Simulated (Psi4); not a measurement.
# SiHBr (SMILES [SiH]Br) at B2PLYP/pcseg-1 (density fitting, density fitting for correlation, sweep point 2)

What is the energy change on altering one bond length of SiHBr at B2PLYP/pcseg-1 (density fitting, density fitting for correlation, sweep point 2)? Input form: a Python script.

Program for the calculation: Psi4 1.11.

2 further runs of the same task are left out: 2 that didn't finish.

### 1 The system as given

SiHBr: 3 atoms, total charge 0, spin state singlet. As SMILES, `[SiH]Br`. The shape is that of a PBE0-D4/def2-TZVP optimisation.

Bond lengths: Si1–Br2 2.245 Å, Si1–H3 1.527 Å. Angles: Br2–Si1–H3 94.0°.

### 2 The energy at B2PLYP/pcseg-1 (density fitting, density fitting for correlation, sweep point 2)

calc.py reads:

```python
import psi4

psi4.set_memory(1600000000)
psi4.set_num_threads(1)
psi4.core.set_output_file('brhsi.out', False)

molecule = psi4.geometry("""
0 1
Si    -1.18051191     0.98624806    -0.55954791
Br     2.53393376     0.75872504     1.47663199
H     -1.37401987    -1.86761633    -0.94221745
units bohr
symmetry c1
""")

psi4.set_options({
    'basis': 'pcseg-1',
    'puream': True,
    'scf_type': 'df',
    'dft_radial_points': 99,
    'dft_spherical_points': 590,
    'num_frozen_docc': 14,
})

e_tot = psi4.energy("B2PLYP", molecule=molecule)
print(f'total energy {e_tot:.8f} hartree = {e_tot * 27.211386:.5f} eV')
```

Launch:

```sh
$ python calc.py
```

brhsi.out, cut to the lines that bear on the results:

```text
[...]
  Running in c1 symmetry.
[...]
  Nuclear repulsion =  126.973584238758761
[...]
  Multiplicity = 1
[...]
  Nalpha       = 25
  Nbeta        = 25
[...]
    Number of basis functions: 50
[...]
   @DF-RKS iter   1: -2863.16778882044764   -1.70046e+00   1.08362e-02 ADIIS/DIIS
[...]
   @DF-RKS iter   8: -2863.28373712862322   -1.84032e-08   5.01533e-07 DIIS
[...]
    Orbital Energies [Eh]
    ---------------------
    Doubly Occupied:
       1A   -485.746649     2A    -67.275373     3A    -63.539267
       4A    -57.203675     5A    -57.202953     6A    -57.202131
       7A     -9.148090     8A     -6.912381     9A     -6.907818
      10A     -6.904626    11A     -5.682498    12A     -3.942228
      13A     -3.939611    14A     -3.935483    15A     -2.876082
      16A     -2.874793    17A     -2.871881    18A     -2.867872
      19A     -2.867534    20A     -0.878797    21A     -0.573317
      22A     -0.417955    23A     -0.368853    24A     -0.365509
      25A     -0.289040
[...]
  @DF-RKS Final Energy: -2863.28373712862322
   => Energetics <=
    Nuclear Repulsion Energy =            126.9735842387587610
    One-Electron Energy =               -4237.1383439687606369
    Two-Electron Energy =                1300.4072511444596785
    DFT Exchange-Correlation Energy =     -53.5262285430809399
    Empirical Dispersion Energy =           0.0000000000000000
    VV10 Nonlocal Energy =                  0.0000000000000000
    Total Energy =                      -2863.2837371286227608
[...]
 Multipole Moments:
 ------------------------------------------------------------------------------------
     Multipole            Electronic (a.u.)      Nuclear  (a.u.)        Total (a.u.)
 ------------------------------------------------------------------------------------
 L = 1.  Multiply by 2.5417464519 to convert [e a0] to [Debye]
 Dipole X            :          6.3382031           -6.8355258           -0.4973228
 Dipole Y            :          1.0752527           -1.1682352           -0.0929825
 Dipole Z            :         -0.0000000           -0.0000000           -0.0000000
 Magnitude           :                                                    0.5059404
[...]
```

On the terminal:

```text
total energy -2863.34965635 hartree = -77915.71275 eV
```

Wall time 9.6 s (1 thread of Intel Xeon Platinum 8259CL at 2.50GHz (Skylake/Cascade Lake), shared host); peak memory 0.43 GiB.

### 3 The distorted shape, same level

job.py reads:

```python
import psi4

psi4.set_memory(1600000000)
psi4.set_num_threads(1)
psi4.set_output_file('brhsi.out', False)

geom = psi4.geometry("""
Si    -1.08376171     2.41312546    -0.36822069
Br     2.63068396     2.18560243     1.66795920
H     -1.37401987    -1.86761633    -0.94221745
units bohr
symmetry c1
""")

psi4.set_options({
    'basis': 'pcseg-1',
    'reference': 'rks',
    'puream': True,
    'scf_type': 'df',
    'dft_radial_points': 99,
    'dft_spherical_points': 590,
    'num_frozen_docc': 14,
})

e, wfn = psi4.energy("b2plyp", molecule=geom, return_wfn=True)
print('E =', round(e, 9))
```

Launch:

```sh
$ python job.py
```

brhsi.out, cut to the lines that bear on the results:

```text
[...]
  Running in c1 symmetry.
[...]
  Nuclear repulsion =  124.329149668279982
[...]
  Multiplicity = 1
[...]
  Nalpha       = 25
  Nbeta        = 25
[...]
    Number of basis functions: 50
[...]
   @DF-RKS iter   1: -2863.09468912213106   -1.77288e+00   1.09716e-02 ADIIS/DIIS
[...]
   @DF-RKS iter   8: -2863.21693237984573   -1.35248e-07   6.88243e-07 DIIS
[...]
    Orbital Energies [Eh]
    ---------------------
    Doubly Occupied:
       1A   -485.764168     2A    -67.322630     3A    -63.556715
       4A    -57.221112     5A    -57.220337     6A    -57.219627
       7A     -9.165510     8A     -6.929759     9A     -6.924984
      10A     -6.922209    11A     -5.723757    12A     -3.982412
      13A     -3.979872    14A     -3.977570    15A     -2.893390
      16A     -2.891983    17A     -2.889451    18A     -2.885250
      19A     -2.884990    20A     -0.894689    21A     -0.555070
      22A     -0.389594    23A     -0.383391    24A     -0.377865
      25A     -0.275530
[...]
  @DF-RKS Final Energy: -2863.21693237984573
   => Energetics <=
    Nuclear Repulsion Energy =            124.3291496682799817
    One-Electron Energy =               -4230.8819726622905364
    Two-Electron Energy =                1296.8030244222657075
    DFT Exchange-Correlation Energy =     -53.4671338081006269
    Empirical Dispersion Energy =           0.0000000000000000
    VV10 Nonlocal Energy =                  0.0000000000000000
    Total Energy =                      -2863.2169323798461846
[...]
 Multipole Moments:
 ------------------------------------------------------------------------------------
     Multipole            Electronic (a.u.)      Nuclear  (a.u.)        Total (a.u.)
 ------------------------------------------------------------------------------------
 L = 1.  Multiply by 2.5417464519 to convert [e a0] to [Debye]
 Dipole X            :          6.6973489           -6.9300562           -0.2327073
 Dipole Y            :          2.7657096           -1.9314596            0.8342501
 Dipole Z            :          0.0000000            0.0000000            0.0000000
 Magnitude           :                                                    0.8660981
[...]
```

The script printed:

```text
E = -2863.286735571
```

It took 11 s on 1 thread of Intel Xeon Platinum 8259CL at 2.50GHz (Skylake/Cascade Lake), shared host; peak memory 0.42 GiB.

### 4 Outcome

Level: B2PLYP/pcseg-1 (density fitting, density fitting for correlation, sweep point 2), 14 core orbitals frozen.

| quantity | value |
| --- | --- |
| first shape: total energy | -2863.34966 Eh |
| first shape: HOMO energy (SCF part's orbitals) | -7.87 eV |
| first shape: LUMO energy (SCF part's orbitals) | -1.91 eV |
| first shape: HOMO–LUMO gap (SCF part's orbitals) | 5.95 eV |
| distorted shape: total energy | -2863.28674 Eh |
| distorted shape: HOMO energy (SCF part's orbitals) | -7.50 eV |
| distorted shape: LUMO energy (SCF part's orbitals) | -2.33 eV |
| distorted shape: HOMO–LUMO gap (SCF part's orbitals) | 5.17 eV |
| energy change with the Si1–H3 bond stretched from 1.527 to 2.291 Å | 1.712 eV |

In words: With the Si1–H3 bond stretched from 1.527 to 2.291 Å the energy rises by 1.71 eV (165 kJ/mol). The first shape isn't relaxed at this level, so the change isn't measured from a minimum.
